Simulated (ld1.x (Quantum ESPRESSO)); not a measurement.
# An ultrasoft potential for hafnium, from input to tests

Do these settings give a usable potential? It is generated, then checked for transferability, scattering, ghosts and hardness.

Program: ld1.x (Quantum ESPRESSO) 7.5. Reference atom: PBE, scalar-relativistic, spherical and spin-unpolarised. All values are calculated.

## Step 1: Starting point

Typed settings, in words:

* element: hafnium (Hf, Z = 72)
* type: ultrasoft
* frozen core: [Xe] 4f14
* valence charge: 4
* reference configuration: 5d2 6s2 6p0
* partial waves: 6s (bound): rcut 3.00, rcutus 3.15 bohr; 6s channel at 0.15 Ry: rcut 3.00, rcutus 3.15 bohr; 6p (bound, empty): rcut 3.90, rcutus 4.55 bohr; 6p channel at 2.5 Ry: rcut 3.90, rcutus 4.55 bohr; 5d (bound): rcut 2.50, rcutus 3.05 bohr; 5d channel at 0.2 Ry: rcut 2.50, rcutus 3.05 bohr
* local potential: all-electron potential smoothed inside 3.70 bohr (lloc = -1)
* core correction: not asked for
* augmentation charge: built from norm-conserving waves at rcut, not smoothed further

The outer shells as boxes (Hund's rule for the drawing; the calculation is spin-unpolarised):

```
[Xe] core
4f [↑↓][↑↓][↑↓][↑↓][↑↓][↑↓][↑↓]
5d [↑ ][↑ ][  ][  ][  ]
6s [↑↓]
6p [  ][  ][  ]
```

The nodes and maxima of the atom's own shells, from an earlier all-electron run, set the scale for the radii.

All-electron outer shells of the reference configuration (PBE, scalar-relativistic, ld1.x):

| shell | level (eV) | outermost node (bohr) | outermost maximum (bohr) |
| --- | --- | --- | --- |
| 5p | -35.57 | 0.60 | 1.16 |
| 4f | -16.83 | – | 0.45 |
| 6s | -5.11 | 1.37 | 2.89 |
| 5d | -2.69 | 0.67 | 1.69 |
| 6p | -1.40 | 1.66 | 4.05 |

## Step 2: The generation run

Input file Hf.in:

```
 &input
   title='Hf', zed=72., rel=1, dft='PBE', iswitch=3,
   config='[Xe] 4f14 5d2 6s2 6p0',
   nld=3, rlderiv=4.95, eminld=-2.0, emaxld=5.0, deld=0.02
 /
 &inputp
   pseudotype=3, tm=.true., lloc=-1, rcloc=3.70,
   nlcc=.false.,
   file_pseudopw='Hf.UPF', file_wfcaegen='ae.wfc', file_wfcncgen='nc.wfc', file_beta='beta', file_chi='chi', file_wfcusgen='us.wfc'
 /
6
6S  1  0   2.00   0.00  3.00  3.15  0.0
6S  1  0   0.00   0.15  3.00  3.15  0.0
6P  2  1   0.00   0.00  3.90  4.55  0.0
6P  2  1   0.00   2.50  3.90  4.55  0.0
5D  3  2   2.00   0.00  2.50  3.05  0.0
5D  3  2   0.00   0.20  2.50  3.05  0.0
 &test
   configts(1)='5d2 6s2 6p0'
 /
```

Launch:

```sh
$ ld1.x < Hf.in > Hf.out
```

The output, Hf.out (without the banner and most projector matrices):

```text
     Program LD1 v.7.5
     --------------------------- All-electron run ----------------------------

     Hf
     scalar relativistic calculation

     atomic number is 72.00
     dft =PBE   lsd =0 sic =0 latt =0  beta=0.20 tr2=1.0E-14
     Exchange-correlation= PBE
                           (   1   4   3   4   0   0   0)
     mesh =1271 r(mesh) =  99.31870 a.u. xmin = -7.00 dx = 0.01250
     1 Ry =  13.60569312 eV, c = 137.03599908

     n l     nl                  e(Ry)          e(Ha)          e(eV)
     1 0     1S 1( 2.00)     -4798.6110     -2399.3055    -65288.4286
     2 0     2S 1( 2.00)      -820.6457      -410.3228    -11165.4529
     2 1     2P 1( 6.00)      -720.5158      -360.2579     -9803.1172
     3 0     3S 1( 2.00)      -186.9869       -93.4935     -2544.0869
     3 1     3P 1( 6.00)      -157.0786       -78.5393     -2137.1631
     4 0     4S 1( 2.00)       -37.6716       -18.8358      -512.5485
     4 1     4P 1( 6.00)       -27.8617       -13.9309      -379.0778
     3 2     3D 1(10.00)      -121.7032       -60.8516     -1655.8558
     5 0     5S 1( 2.00)        -4.9256        -2.4628       -67.0155
     5 1     5P 1( 6.00)        -2.6146        -1.3073       -35.5735
     4 2     4D 1(10.00)       -15.1900        -7.5950      -206.6705
     4 3     4F 1(14.00)        -1.2373        -0.6187       -16.8347
     5 2     5D 1( 2.00)        -0.1976        -0.0988        -2.6887
     6 0     6S 1( 2.00)        -0.3754        -0.1877        -5.1082
     6 1     6P 1( 0.00)        -0.1026        -0.0513        -1.3962

     final scf error:  9.5E-15 reached in  28 iterations

     Etot =  -30156.442974 Ry,  -15078.221487 Ha, -410299.308785 eV

     Ekin =   33046.727666 Ry,   16523.363833 Ha,  449623.635342 eV
     Encl =  -74400.522534 Ry,  -37200.261267 Ha,-1012270.677782 eV
     Eh   =   11812.508265 Ry,    5906.254132 Ha,  160717.362466 eV
     Exc  =    -615.156371 Ry,    -307.578186 Ha,   -8369.628810 eV

     normalization and overlap integrals

     s(1S/1S) =  1.000000  <r> =   0.0190  <r2> =    0.0005  r(max) =   0.0120
     s(2S/2S) =  1.000000  <r> =   0.0804  <r2> =    0.0076  r(max) =   0.0679
     s(2P/2P) =  1.000000  <r> =   0.0717  <r2> =    0.0063  r(max) =   0.0556
     s(3S/3S) =  1.000000  <r> =   0.2086  <r2> =    0.0498  r(max) =   0.1917
     s(3P/3P) =  1.000000  <r> =   0.2085  <r2> =    0.0504  r(max) =   0.1893
     s(4S/4S) =  1.000000  <r> =   0.4682  <r2> =    0.2475  r(max) =   0.4375
     s(4P/4P) =  1.000000  <r> =   0.4976  <r2> =    0.2818  r(max) =   0.4599
     s(3D/3D) =  1.000000  <r> =   0.1890  <r2> =    0.0419  r(max) =   0.1550
     s(5S/5S) =  1.000000  <r> =   1.1348  <r2> =    1.4495  r(max) =   1.0109
     s(5P/5P) =  1.000000  <r> =   1.3423  <r2> =    2.0507  r(max) =   1.1599
     s(4D/4D) =  1.000000  <r> =   0.5352  <r2> =    0.3323  r(max) =   0.4716
     s(4F/4F) =  1.000000  <r> =   0.6773  <r2> =    0.5953  r(max) =   0.4542
     s(5D/5D) =  1.000000  <r> =   2.5139  <r2> =    7.9530  r(max) =   1.6876
     s(6S/6S) =  1.000000  <r> =   3.4500  <r2> =   13.5887  r(max) =   2.8888
     s(6P/6P) =  1.000000  <r> =   5.1293  <r2> =   30.7367  r(max) =   4.0484

     ------------------------ End of All-electron run ------------------------

     --------------------- Generating US pseudopotential ---------------------

      Generating local potential from pseudized AE potential:
      Matching radius rcloc =   3.7000

      Local pseudo, rcloc= 3.663 Estimated cut-off energy=     1.82 Ry

      Wfc   6S  rcut= 2.999  Using Troullier-Martins method
      Wfc-us  6S rcutus= 3.153  Estimated cut-off energy=     4.60 Ry

      Wfc   6S  rcut= 2.999  Using Troullier-Martins method
      Wfc-us  6S rcutus= 3.153  Estimated cut-off energy=     5.62 Ry

      Wfc   6P  rcut= 3.948  Using Troullier-Martins method
      Wfc-us  6P rcutus= 4.587  Estimated cut-off energy=     3.64 Ry

      Wfc   6P  rcut= 3.948  Using Troullier-Martins method
      Wfc-us  6P rcutus= 4.587  Estimated cut-off energy=     4.91 Ry

      Wfc   5D  rcut= 2.518  Using Troullier-Martins method
      Wfc-us  5D rcutus= 3.075  Estimated cut-off energy=    12.23 Ry

      Wfc   5D  rcut= 2.518  Using Troullier-Martins method
      Wfc-us  5D rcutus= 3.075  Estimated cut-off energy=    16.78 Ry

     ------------------- End of pseudopotential generation -------------------

     [... the all-electron block is printed once more ...]


     Computing logarithmic derivative in   4.97589
     Computing logarithmic derivative in   4.97589
     Computing the partial wave expansion
     R is outside the sphere for l=    0 j= 0.00
     R is outside the sphere for l=    0 j= 0.00
     R is outside the sphere for l=    1 j= 0.00
     R is outside the sphere for l=    1 j= 0.00
     R is outside the sphere for l=    2 j= 0.00
     R is outside the sphere for l=    2 j= 0.00

     ---------------------- Testing the pseudopotential ----------------------

     Hf
     scalar relativistic calculation

     atomic number is 72.00   valence charge is  4.00
     dft =PBE   lsd =0 sic =0 latt =0  beta=0.20 tr2=1.0E-14
     mesh =1271 r(mesh) =  99.31870 xmin = -7.00 dx = 0.01250

     n l     nl             e AE (Ry)        e PS (Ry)    De AE-PS (Ry)
     3 2     5D   1( 2.00)       -0.19761       -0.19761        0.00000
     1 0     6S   1( 2.00)       -0.37544       -0.37544        0.00000
     2 1     6P   1( 0.00)       -0.10262       -0.10262        0.00000

     eps = 9.8E-15  iter =153

     Etot =  -30156.442974 Ry,  -15078.221487 Ha, -410299.308785 eV
     Etotps =    -5.520323 Ry,      -2.760161 Ha,     -75.107819 eV

     Ekin =       2.721103 Ry,       1.360552 Ha,      37.022495 eV
     Encl =     -11.523664 Ry,      -5.761832 Ha,    -156.787441 eV
     Ehrt =       4.854855 Ry,       2.427427 Ha,      66.053667 eV
     Ecxc =      -1.641198 Ry,      -0.820599 Ha,     -22.329639 eV
     Epseu=       0.068582 Ry,       0.034291 Ha,       0.933100 eV

     ---------------------- End of pseudopotential test ----------------------
```

Run time: 4 s. Hardware: 1 thread of Neoverse-V1, shared host. (Generation and the later configuration tests together.)

All-electron and pseudo partial waves u(r) = r·R(r), from the program's wave files:

| r (bohr) | 6s AE | 6s PS | 5d AE | 5d PS |
| --- | --- | --- | --- | --- |
| 0.228 | -0.0132 | 0.0706 | -0.0215 | 0.0029 |
| 0.455 | 0.1167 | 0.1403 | -0.2555 | 0.0220 |
| 0.682 | -0.1822 | 0.2087 | 0.0230 | 0.0684 |
| 0.910 | -0.2803 | 0.2753 | 0.3223 | 0.1448 |
| 1.138 | -0.1802 | 0.3390 | 0.5166 | 0.2441 |
| 1.365 | -0.0013 | 0.3984 | 0.6165 | 0.3513 |
| 1.592 | 0.1814 | 0.4528 | 0.6533 | 0.4495 |
| 1.820 | 0.3359 | 0.5011 | 0.6521 | 0.5239 |
| 2.047 | 0.4515 | 0.5417 | 0.6298 | 0.5649 |
| 2.275 | 0.5312 | 0.5737 | 0.5966 | 0.5726 |
| 2.502 | 0.5796 | 0.5959 | 0.5590 | 0.5538 |
| 2.730 | 0.6034 | 0.6076 | 0.5197 | 0.5196 |
| 2.958 | 0.6078 | 0.6082 | 0.4807 | 0.4807 |
| 3.185 | 0.5974 | 0.5974 | 0.4428 | 0.4428 |
| 3.412 | 0.5763 | 0.5763 | 0.4064 | 0.4064 |
| 3.640 | 0.5476 | 0.5476 | 0.3717 | 0.3717 |
| 3.868 | 0.5139 | 0.5139 | 0.3390 | 0.3390 |
| 4.095 | 0.4777 | 0.4777 | 0.3085 | 0.3085 |
| 4.322 | 0.4403 | 0.4403 | 0.2803 | 0.2803 |
| 4.550 | 0.4030 | 0.4030 | 0.2541 | 0.2541 |
| 4.778 | 0.3667 | 0.3667 | 0.2300 | 0.2300 |
| 5.005 | 0.3323 | 0.3323 | 0.2082 | 0.2082 |
| 5.232 | 0.3000 | 0.3000 | 0.1883 | 0.1883 |
| 5.460 | 0.2697 | 0.2697 | 0.1702 | 0.1702 |
| 5.688 | 0.2419 | 0.2419 | 0.1538 | 0.1538 |
| 5.915 | 0.2165 | 0.2165 | 0.1390 | 0.1390 |

(Part 1 of 2 ends here.)
